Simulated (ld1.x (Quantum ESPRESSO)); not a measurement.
# Copper: generating and testing a PAW potential

Aim: build the potential from the settings below, then test how well it stands in for the atom: other configurations, scattering, ghost states and the plane-wave cutoff that it needs.

Program: ld1.x (Quantum ESPRESSO) 7.5. Reference atom: PBE, scalar-relativistic, spherical and spin-unpolarised. All values are calculated.

**1. The design**

Typed settings, in words:

```json
{
 "element": "copper (Cu, Z = 29)",
 "type": "PAW",
 "frozen core": "[Ne]",
 "valence charge": "19",
 "reference configuration": "3s2 3p6 3d10 4s1 4p0",
 "partial waves": "3s (bound): rcut 1.05, rcutus 1.15 bohr; 4s (bound): rcut 1.05, rcutus 1.15 bohr; 3p (bound): rcut 1.05, rcutus 1.10 bohr; 4p (bound, empty): rcut 1.05, rcutus 1.10 bohr; 3d (bound): rcut 0.60, rcutus 0.75 bohr; 3d channel at 3.25 Ry: rcut 0.60, rcutus 0.75 bohr",
 "local potential": "all-electron potential smoothed inside 0.55 bohr (lloc = -1)",
 "core correction": "Bessel-smoothed model core inside 0.55 bohr",
 "augmentation charge": "BESSEL, radius 0.65 bohr"
}
```

The outer shells as boxes (Hund's rule for the drawing; the calculation is spin-unpolarised):

```
[Ne] core
3s [↑↓]
3p [↑↓][↑↓][↑↓]
3d [↑↓][↑↓][↑↓][↑↓][↑↓]
4s [↑ ]
4p [  ][  ][  ]
```

An earlier all-electron run gives the scale for the radii.

All-electron outer shells of the reference configuration (PBE, scalar-relativistic, ld1.x):

```json
{"shell": "2s", "level (eV)": "-1062.47", "outermost node (bohr)": "0.07", "outermost maximum (bohr)": "0.20"}
{"shell": "2p", "level (eV)": "-916.98", "outermost node (bohr)": "–", "outermost maximum (bohr)": "0.16"}
{"shell": "3s", "level (eV)": "-114.70", "outermost node (bohr)": "0.29", "outermost maximum (bohr)": "0.61"}
{"shell": "3p", "level (eV)": "-72.14", "outermost node (bohr)": "0.26", "outermost maximum (bohr)": "0.62"}
{"shell": "3d", "level (eV)": "-5.04", "outermost node (bohr)": "–", "outermost maximum (bohr)": "0.60"}
{"shell": "4s", "level (eV)": "-4.61", "outermost node (bohr)": "0.89", "outermost maximum (bohr)": "2.27"}
{"shell": "4p", "level (eV)": "-0.70", "outermost node (bohr)": "0.97", "outermost maximum (bohr)": "3.65"}
```

**2. Generating the potential**

File Cu.in:

```
 &input
   title='Cu', zed=29., rel=1, dft='PBE', iswitch=3,
   config='[Ar] 3d10 4s1 4p0',
   nld=3, rlderiv=1.25, eminld=-10.0, emaxld=5.0, deld=0.04
 /
 &inputp
   pseudotype=3, lpaw=.true., tm=.true., lloc=-1, rcloc=0.55,
   nlcc=.true., new_core_ps=.true., rcore=0.55,
   which_augfun='BESSEL', rmatch_augfun=0.65,
   file_pseudopw='Cu.UPF', file_wfcaegen='ae.wfc', file_wfcncgen='nc.wfc', file_beta='beta', file_chi='chi', file_wfcusgen='us.wfc'
 /
6
3S  1  0   2.00   0.00  1.05  1.15  0.0
4S  2  0   1.00   0.00  1.05  1.15  0.0
3P  2  1   6.00   0.00  1.05  1.10  0.0
4P  3  1   0.00   0.00  1.05  1.10  0.0
3D  3  2  10.00   0.00  0.60  0.75  0.0
3D  3  2   0.00   3.25  0.60  0.75  0.0
 &test
   configts(1)='3s2 3p6 3d10 4s1 4p0'
 /
```

Started as:

```sh
ld1.x < Cu.in > Cu.out
```

Output in Cu.out (without the banner and most projector matrices):

```text
     Program LD1 v.7.5
     --------------------------- All-electron run ----------------------------

     Cu
     scalar relativistic calculation

     atomic number is 29.00
     dft =PBE   lsd =0 sic =0 latt =0  beta=0.20 tr2=1.0E-14
     Exchange-correlation= PBE
                           (   1   4   3   4   0   0   0)
     mesh =1199 r(mesh) = 100.25372 a.u. xmin = -7.00 dx = 0.01250
     1 Ry =  13.60569312 eV, c = 137.03599908

     n l     nl                  e(Ry)          e(Ha)          e(eV)
     1 0     1S 1( 2.00)      -650.5489      -325.2745     -8851.1694
     2 0     2S 1( 2.00)       -78.0904       -39.0452     -1062.4738
     2 1     2P 1( 6.00)       -67.3965       -33.6983      -916.9763
     3 0     3S 1( 2.00)        -8.4305        -4.2153      -114.7030
     3 1     3P 1( 6.00)        -5.3024        -2.6512       -72.1430
     3 2     3D 1(10.00)        -0.3703        -0.1851        -5.0378
     4 0     4S 1( 1.00)        -0.3388        -0.1694        -4.6093
     4 1     4P 1( 0.00)        -0.0512        -0.0256        -0.6967

     final scf error:  5.3E-15 reached in  32 iterations

     Etot =   -3309.701531 Ry,   -1654.850765 Ha,  -45030.783357 eV

     Ekin =    3358.932341 Ry,    1679.466170 Ha,   45700.602648 eV
     Encl =   -7969.314771 Ry,   -3984.657386 Ha, -108428.051175 eV
     Eh   =    1435.751702 Ry,     717.875851 Ha,   19534.397054 eV
     Exc  =    -135.070802 Ry,     -67.535401 Ha,   -1837.731883 eV

     normalization and overlap integrals

     s(1S/1S) =  1.000000  <r> =   0.0521  <r2> =    0.0037  r(max) =   0.0341
     s(2S/2S) =  1.000000  <r> =   0.2352  <r2> =    0.0653  r(max) =   0.1960
     s(2P/2P) =  1.000000  <r> =   0.2064  <r2> =    0.0523  r(max) =   0.1585
     s(3S/3S) =  1.000000  <r> =   0.7119  <r2> =    0.5863  r(max) =   0.6112
     s(3P/3P) =  1.000000  <r> =   0.7494  <r2> =    0.6650  r(max) =   0.6189
     s(3D/3D) =  1.000000  <r> =   1.0474  <r2> =    1.5756  r(max) =   0.6036
     s(4S/4S) =  1.000000  <r> =   2.9362  <r2> =   10.2155  r(max) =   2.2710
     s(4P/4P) =  1.000000  <r> =   5.1791  <r2> =   33.4210  r(max) =   3.6517

     ------------------------ End of All-electron run ------------------------

     --------------------- Generating PAW atomic setup --------------------

      Generating local potential from pseudized AE potential:
      Matching radius rcloc =   0.5500

      Local pseudo, rcloc= 0.553 Estimated cut-off energy=    79.67 Ry

      Computing core charge for nlcc:

       r > 0.55 : true rho core
      Core charge pseudized with two Bessel functions
      Integrated core pseudo-charge :   1.88
      Wfc-us  3S rcutus= 1.142  Estimated cut-off energy=    41.12 Ry
      Wfc-us  4S rcutus= 1.142  Estimated cut-off energy=    82.99 Ry
      Wfc-us  3P rcutus= 1.114  Estimated cut-off energy=    66.76 Ry
      Wfc-us  4P rcutus= 1.114  Estimated cut-off energy=   118.14 Ry
      Wfc-us  3D rcutus= 0.747  Estimated cut-off energy=   201.51 Ry
      Wfc-us  3D rcutus= 0.747  Estimated cut-off energy=   214.15 Ry

     Required augmentation: BESSEL   radius:    0.650000
     Suggested rho cutoff for augmentation: 234.53 Ry

     Estimated PAW energy = -486.614931 Ryd

     The PAW screened D coefficients
    25.20868     9.56135     0.00000     0.00000     0.00000     0.00000
     9.56135     3.35960     0.00000     0.00000     0.00000     0.00000
     0.00000     0.00000     2.45861     0.76449     0.00000     0.00000
     0.00000     0.00000     0.76449     0.13395     0.00000     0.00000
     0.00000     0.00000     0.00000     0.00000    -1.03411    -0.80886
     0.00000     0.00000     0.00000     0.00000    -0.80886    -0.59975

     The PAW descreened D coefficients (US)
     5.30332    -0.80140     0.00000     0.00000     0.00000     0.00000
    -0.80140    -0.81269     0.00000     0.00000     0.00000     0.00000
     0.00000     0.00000    11.30822     0.21646     0.00000     0.00000
     0.00000     0.00000     0.21646    -0.15507     0.00000     0.00000
     0.00000     0.00000     0.00000     0.00000     3.27538     3.19661
     0.00000     0.00000     0.00000     0.00000     3.19661     3.09836

     ------------------- End of pseudopotential generation -------------------

     [... the all-electron block is printed once more ...]


     Computing logarithmic derivative in   1.25417
     Computing logarithmic derivative in   1.25417
     Computing the partial wave expansion
     R is outside the sphere for l=    0 j= 0.00
     R is outside the sphere for l=    0 j= 0.00
     R is outside the sphere for l=    1 j= 0.00
     R is outside the sphere for l=    1 j= 0.00
     R is outside the sphere for l=    2 j= 0.00
     R is outside the sphere for l=    2 j= 0.00

     ---------------------- Testing the pseudopotential ----------------------

     Cu
     scalar relativistic calculation

     atomic number is 29.00   valence charge is 19.00
     dft = SLA  PW   PBX  PBC   lsd =0 sic =0 latt =0  beta=0.20 tr2=1.0E-14
     mesh =1199 r(mesh) = 100.25372 xmin = -7.00 dx = 0.01250

     n l     nl             e AE (Ry)        e PS (Ry)    De AE-PS (Ry)
     1 0     3S   1( 2.00)       -8.43051       -8.43060        0.00009
     2 1     3P   1( 6.00)       -5.30241       -5.30252        0.00010
     3 2     3D   1(10.00)       -0.37027       -0.37033        0.00007
     2 0     4S   1( 1.00)       -0.33878       -0.33882        0.00004
     3 1     4P   1( 0.00)       -0.05121       -0.05126        0.00006

     eps = 7.9E-15  iter =  8

     Etot =   -3309.701531 Ry,   -1654.850765 Ha,  -45030.783357 eV
     Etotps =  -486.614679 Ry,    -243.307339 Ha,   -6620.729986 eV

     Ekin =     438.297348 Ry,     219.148674 Ha,    5963.339213 eV
     Encl =   -1143.118562 Ry,    -571.559281 Ha,  -15552.920360 eV
     Ehrt =     353.277238 Ry,     176.638619 Ha,    4806.581692 eV
     Ecxc =    -135.070703 Ry,     -67.535351 Ha,   -1837.730531 eV
     (Ecc =      -5.517293 Ry,      -2.758647 Ha,     -75.066597 eV)

     ---------------------- End of pseudopotential test ----------------------
```

It took 2.1 s on 1 thread of Neoverse-V1, shared host. (Generation and the later configuration tests together.)

All-electron and pseudo partial waves u(r) = r·R(r), from the program's wave files:

```
r (bohr)   3d AE   3d PS    4s AE    4s PS
   0.057  0.0275  0.0045  -0.0305  -0.1074
   0.115  0.1390  0.0349   0.1172  -0.2101
   0.172  0.3002  0.1077   0.1495  -0.2985
   0.230  0.4742  0.2295   0.0875  -0.3707
   0.288  0.6310  0.3882  -0.0132  -0.4216
   0.345  0.7562  0.5586  -0.1101  -0.4491
   0.402  0.8502  0.7178  -0.1855  -0.4543
   0.460  0.9155  0.8464  -0.2331  -0.4383
   0.518  0.9539  0.9294  -0.2518  -0.4038
   0.575  0.9702  0.9673  -0.2462  -0.3556
   0.632  0.9702  0.9724  -0.2219  -0.2974
   0.690  0.9578  0.9585  -0.1832  -0.2319
   0.747  0.9368  0.9368  -0.1358  -0.1650
   0.805  0.9095  0.9095  -0.0817  -0.0972
   0.862  0.8789  0.8789  -0.0257  -0.0327
   0.920  0.8455  0.8455   0.0320   0.0298
   0.977  0.8117  0.8117   0.0881   0.0877
   1.035  0.7770  0.7770   0.1433   0.1433
   1.092  0.7432  0.7432   0.1949   0.1949
   1.150  0.7097  0.7097   0.2444   0.2444
   1.208  0.6771  0.6771   0.2905   0.2905
   1.265  0.6463  0.6463   0.3324   0.3324
   1.322  0.6167  0.6167   0.3708   0.3708
   1.380  0.5880  0.5880   0.4065   0.4065
   1.438  0.5606  0.5606   0.4387   0.4387
   1.495  0.5349  0.5349   0.4672   0.4672
```

**3. Configuration tests**

File Cu.test.in:

```
 &input
   title='Cu', zed=29., rel=1, dft='PBE', iswitch=2,
   config='[Ar] 3d10 4s1 4p0'
 /
 &test
   file_pseudo='Cu.UPF', nconf=8,
   configts(1)='3s2 3p6 3d10 4s1 4p0',
   configts(2)='3s2 3p6 3d10 4s0 4p0',
   configts(3)='3s2 3p6 3d9 4s0 4p0',
   configts(4)='3s2 3p6 3d8 4s0 4p0',
   configts(5)='3s2 3p6 3d9 4s1 4p0',
   configts(6)='3s2 3p6 3d9 4s1 4p1',
   configts(7)='3s2 3p6 3d9 4s2 4p0',
   configts(8)='3s2 3p5 3d10 4s1 4p0'
 /
```

Started as:

```sh
ld1.x < Cu.test.in > Cu.test.out
```

Cu.test.out, the pseudopotential blocks:

```text
     ---------------------- Testing the pseudopotential ----------------------

     Cu
     scalar relativistic calculation

     atomic number is 29.00   valence charge is 19.00
     dft =SLA  PW   PBX  PBC   lsd =0 sic =0 latt =0  beta=0.20 tr2=1.0E-14
     mesh =1199 r(mesh) = 100.25372 xmin = -7.00 dx = 0.01250

     n l     nl             e AE (Ry)        e PS (Ry)    De AE-PS (Ry)
     1 0     3S   1( 2.00)       -8.43051       -8.43060        0.00009
     2 1     3P   1( 6.00)       -5.30241       -5.30252        0.00010
     3 2     3D   1(10.00)       -0.37027       -0.37033        0.00007
     2 0     4S   1( 1.00)       -0.33878       -0.33882        0.00004
     3 1     4P   1( 0.00)       -0.05121       -0.05126        0.00006

     eps = 7.9E-15  iter =  8

     Etot =   -3309.701531 Ry,   -1654.850765 Ha,  -45030.783357 eV
     Etotps =  -486.614679 Ry,    -243.307339 Ha,   -6620.729986 eV

     Ekin =     438.297348 Ry,     219.148674 Ha,    5963.339213 eV
     Encl =   -1143.118562 Ry,    -571.559281 Ha,  -15552.920360 eV
     Ehrt =     353.277238 Ry,     176.638619 Ha,    4806.581692 eV
     Ecxc =    -135.070703 Ry,     -67.535351 Ha,   -1837.730531 eV
     (Ecc =      -5.517293 Ry,      -2.758647 Ha,     -75.066597 eV)

     ---------------------- End of pseudopotential test ----------------------

     ---------------------- Testing the pseudopotential ----------------------

     Cu
     [...]
     n l     nl             e AE (Ry)        e PS (Ry)    De AE-PS (Ry)
     1 0     3S   1( 2.00)       -9.06400       -9.06404        0.00004
     2 1     3P   1( 6.00)       -5.93825       -5.93839        0.00014
     3 2     3D   1(10.00)       -1.00387       -1.00389        0.00001
     2 0     4S   1( 0.00)       -0.87409       -0.87407       -0.00002
     3 1     4P   1( 0.00)       -0.48142       -0.48141       -0.00001

     eps = 1.7E-15  iter = 11

     Etot =   -3309.102669 Ry,   -1654.551334 Ha,  -45022.635421 eV
     Etotps =  -486.015733 Ry,    -243.007866 Ha,   -6612.580915 eV
     dEtot_ae =       0.598862 Ry
     dEtot_ps =       0.598946 Ry,   Delta E=      -0.000083 Ry

     [...]
     ---------------------- End of pseudopotential test ----------------------

     ---------------------- Testing the pseudopotential ----------------------

     Cu
     [...]
     n l     nl             e AE (Ry)        e PS (Ry)    De AE-PS (Ry)
     1 0     3S   1( 2.00)      -10.31083      -10.31076       -0.00007
     2 1     3P   1( 6.00)       -7.17487       -7.17483       -0.00005
     3 2     3D   1( 9.00)       -2.17762       -2.17758       -0.00004
     2 0     4S   1( 0.00)       -1.64243       -1.64261        0.00018
     3 1     4P   1( 0.00)       -1.12816       -1.12821        0.00005

     eps = 5.0E-15  iter = 13

     Etot =   -3307.534761 Ry,   -1653.767381 Ha,  -45001.302955 eV
     Etotps =  -484.447738 Ry,    -242.223869 Ha,   -6591.247264 eV
     dEtot_ae =       2.166770 Ry
     dEtot_ps =       2.166940 Ry,   Delta E=      -0.000171 Ry

     [...]
     ---------------------- End of pseudopotential test ----------------------

     ---------------------- Testing the pseudopotential ----------------------

     Cu
     [...]
     n l     nl             e AE (Ry)        e PS (Ry)    De AE-PS (Ry)
     1 0     3S   1( 2.00)      -11.81043      -11.80984       -0.00059
     2 1     3P   1( 6.00)       -8.65850       -8.65790       -0.00060
     3 2     3D   1( 8.00)       -3.59499       -3.59447       -0.00051
     2 0     4S   1( 0.00)       -2.53770       -2.53865        0.00095
     3 1     4P   1( 0.00)       -1.91536       -1.91570        0.00034

     eps = 8.9E-16  iter = 12

     Etot =   -3304.666857 Ry,   -1652.333428 Ha,  -44962.283127 eV
     Etotps =  -481.579878 Ry,    -240.789939 Ha,   -6552.228028 eV
     dEtot_ae =       5.034674 Ry
     dEtot_ps =       5.034801 Ry,   Delta E=      -0.000127 Ry

     [...]
     ---------------------- End of pseudopotential test ----------------------

     ---------------------- Testing the pseudopotential ----------------------

     Cu
     [...]
     n l     nl             e AE (Ry)        e PS (Ry)    De AE-PS (Ry)
     1 0     3S   1( 2.00)       -9.50984       -9.50947       -0.00037
     2 1     3P   1( 6.00)       -6.37323       -6.37280       -0.00042
     3 2     3D   1( 9.00)       -1.38593       -1.38566       -0.00027
     2 0     4S   1( 1.00)       -0.99920       -0.99922        0.00002
     3 1     4P   1( 0.00)       -0.56486       -0.56484       -0.00002

     eps = 6.5E-15  iter = 12

     Etot =   -3308.850568 Ry,   -1654.425284 Ha,  -45019.205425 eV
     Etotps =  -485.763771 Ry,    -242.881886 Ha,   -6609.152802 eV
     dEtot_ae =       0.850962 Ry
     dEtot_ps =       0.850907 Ry,   Delta E=       0.000055 Ry

     [...]
     ---------------------- End of pseudopotential test ----------------------

     ---------------------- Testing the pseudopotential ----------------------

     Cu
     [...]
     n l     nl             e AE (Ry)        e PS (Ry)    De AE-PS (Ry)
     1 0     3S   1( 2.00)       -8.97493       -8.97461       -0.00033
     2 1     3P   1( 6.00)       -5.83772       -5.83729       -0.00043
     3 2     3D   1( 9.00)       -0.85163       -0.85138       -0.00024
     2 0     4S   1( 1.00)       -0.52491       -0.52493        0.00002
     3 1     4P   1( 1.00)       -0.15499       -0.15497       -0.00001

     eps = 6.7E-15  iter = 16

     Etot =   -3309.200967 Ry,   -1654.600483 Ha,  -45023.972836 eV
     Etotps =  -486.114193 Ry,    -243.057096 Ha,   -6613.920529 eV
     dEtot_ae =       0.500564 Ry
     dEtot_ps =       0.500486 Ry,   Delta E=       0.000078 Ry

     [...]
     ---------------------- End of pseudopotential test ----------------------

     ---------------------- Testing the pseudopotential ----------------------

     Cu
     [...]
     n l     nl             e AE (Ry)        e PS (Ry)    De AE-PS (Ry)
     1 0     3S   1( 2.00)       -8.81962       -8.81922       -0.00040
     2 1     3P   1( 6.00)       -5.68196       -5.68143       -0.00052
     3 2     3D   1( 9.00)       -0.69958       -0.69929       -0.00029
     2 0     4S   1( 2.00)       -0.42717       -0.42716       -0.00001
     3 1     4P   1( 0.00)       -0.08609       -0.08607       -0.00002

     eps = 8.5E-15  iter = 17

     Etot =   -3309.556741 Ry,   -1654.778371 Ha,  -45028.813395 eV
     Etotps =  -486.470028 Ry,    -243.235014 Ha,   -6618.761908 eV
     dEtot_ae =       0.144790 Ry
     dEtot_ps =       0.144651 Ry,   Delta E=       0.000138 Ry

     [...]
     ---------------------- End of pseudopotential test ----------------------

     ---------------------- Testing the pseudopotential ----------------------

     Cu
     [...]
     n l     nl             e AE (Ry)        e PS (Ry)    De AE-PS (Ry)
     1 0     3S   1( 2.00)       -9.58993       -9.59024        0.00032
     2 1     3P   1( 5.00)       -6.45223       -6.45212       -0.00012
     3 2     3D   1(10.00)       -1.44585       -1.44538       -0.00048
     2 0     4S   1( 1.00)       -1.00631       -1.00644        0.00013
     3 1     4P   1( 0.00)       -0.56762       -0.56767        0.00005

     eps = 9.1E-15  iter = 16

     Etot =   -3303.855838 Ry,   -1651.927919 Ha,  -44951.248655 eV
     Etotps =  -480.766767 Ry,    -240.383384 Ha,   -6541.165101 eV
     dEtot_ae =       5.845693 Ry
     dEtot_ps =       5.847911 Ry,   Delta E=      -0.002218 Ry

     [...]
     ---------------------- End of pseudopotential test ----------------------
```

Energies count from the reference configuration 3s2 3p6 3d10 4s1 4p0; the error is all-electron less pseudo.

| valence configuration | charge | ΔE all-electron (eV) | error AE − PS (meV) |
| --- | --- | --- | --- |
| 3s2 3p6 3d10 4s0 4p0 | +1 | 8.148 | -1.1 |
| 3s2 3p6 3d9 4s0 4p0 | +2 | 29.480 | -2.3 |
| 3s2 3p6 3d8 4s0 4p0 | +3 | 68.500 | -1.7 |
| 3s2 3p6 3d9 4s1 4p0 | +1 | 11.578 | +0.7 |
| 3s2 3p6 3d9 4s1 4p1 | 0 | 6.811 | +1.1 |
| 3s2 3p6 3d9 4s2 4p0 | 0 | 1.970 | +1.9 |
| 3s2 3p5 3d10 4s1 4p0 | +1 | 79.535 | -30 |

**4. Does it scatter like the atom?**

Taken from the files of the generation run. The phase is arctan(r·u′/u) with u = r·R, unwrapped, with energies in Ry. A pole is an energy at which the radial function vanishes at the test radius. The pseudo phase is shifted by a multiple of π to meet the all-electron one at the reference energy. Levels narrower than the energy grid can be missing from the poles. Left out: s, p, where the overlap operator is not positive , so their phases aren't trusted. The last column is the largest difference on the grid between −1 and +1 Ry.

| channel | radius (bohr) | reference (Ry) | poles AE | poles PS | window around the reference with phases within 0.05 rad (Ry) | largest difference near zero (rad) |
| --- | --- | --- | --- | --- | --- | --- |
| d | 1.25 | -0.37 | 1.62 | 1.62 | the whole range | 0.000 |

Phases (rad) along the scan:

```
E (Ry)    d AE    d PS
-10.00   1.319   1.319
 -9.52   1.313   1.313
 -9.04   1.305   1.305
 -8.56   1.297   1.297
 -8.08   1.289   1.289
 -7.60   1.279   1.279
 -7.12   1.268   1.268
 -6.64   1.256   1.256
 -6.16   1.242   1.242
 -5.68   1.225   1.225
 -5.20   1.206   1.206
 -4.72   1.183   1.183
 -4.24   1.154   1.154
 -3.76   1.117   1.117
 -3.28   1.069   1.068
 -2.80   1.000   1.000
 -2.32   0.898   0.898
 -1.84   0.728   0.728
 -1.36   0.415   0.414
 -0.88  -0.145  -0.146
 -0.40  -0.767  -0.767
  0.08  -1.149  -1.149
  0.56  -1.354  -1.354
  1.04  -1.475  -1.475
  1.52  -1.556  -1.556
  2.00  -1.616  -1.616
  2.48  -1.663  -1.663
  2.96  -1.702  -1.702
  3.44  -1.737  -1.737
  3.92  -1.770  -1.770
  4.40  -1.802  -1.802
  4.88  -1.834  -1.834
```

**5. Plane-wave convergence, by spherical Bessel functions**

A separate test, outside the generator: the pseudo-atom's Hamiltonian at the reference potential is diagonalised in spherical Bessel functions j_l(qr) that vanish at 20 bohr, with q² up to the cutoff.

No cutoffs are read. The overlap operator is not positive in s, p (lowest eigenvalue -0.226), so the test is not defined there. The ghost test is not conclusive.

**6. Results**

| quantity | value |
| --- | --- |
| cutoffs | not determined |
| bound ghosts | not determined |
| largest test error (AE − PS) | -30 meV, for 3s2 3p5 3d10 4s1 4p0 |
| largest phase difference near zero energy, channels read | 0.000 rad |
| lowest eigenvalue of the overlap (Bessel basis) | -0.226 (p) |

The overlap operator is not positive definite in s, p, so a plane-wave run would break down once the basis is large enough. By total energies transferability is fair: the largest error is 30 meV on 79.5 eV, for 3s2 3p5 3d10 4s1 4p0. That test lies far up in energy; among those under 40 eV, nearer to bonding, the largest error is 2.3 meV. No cutoffs are read. Ghosts could not be judged. Near zero energy the phases of the channels with partial waves that could be evaluated agree within 0.001 rad.
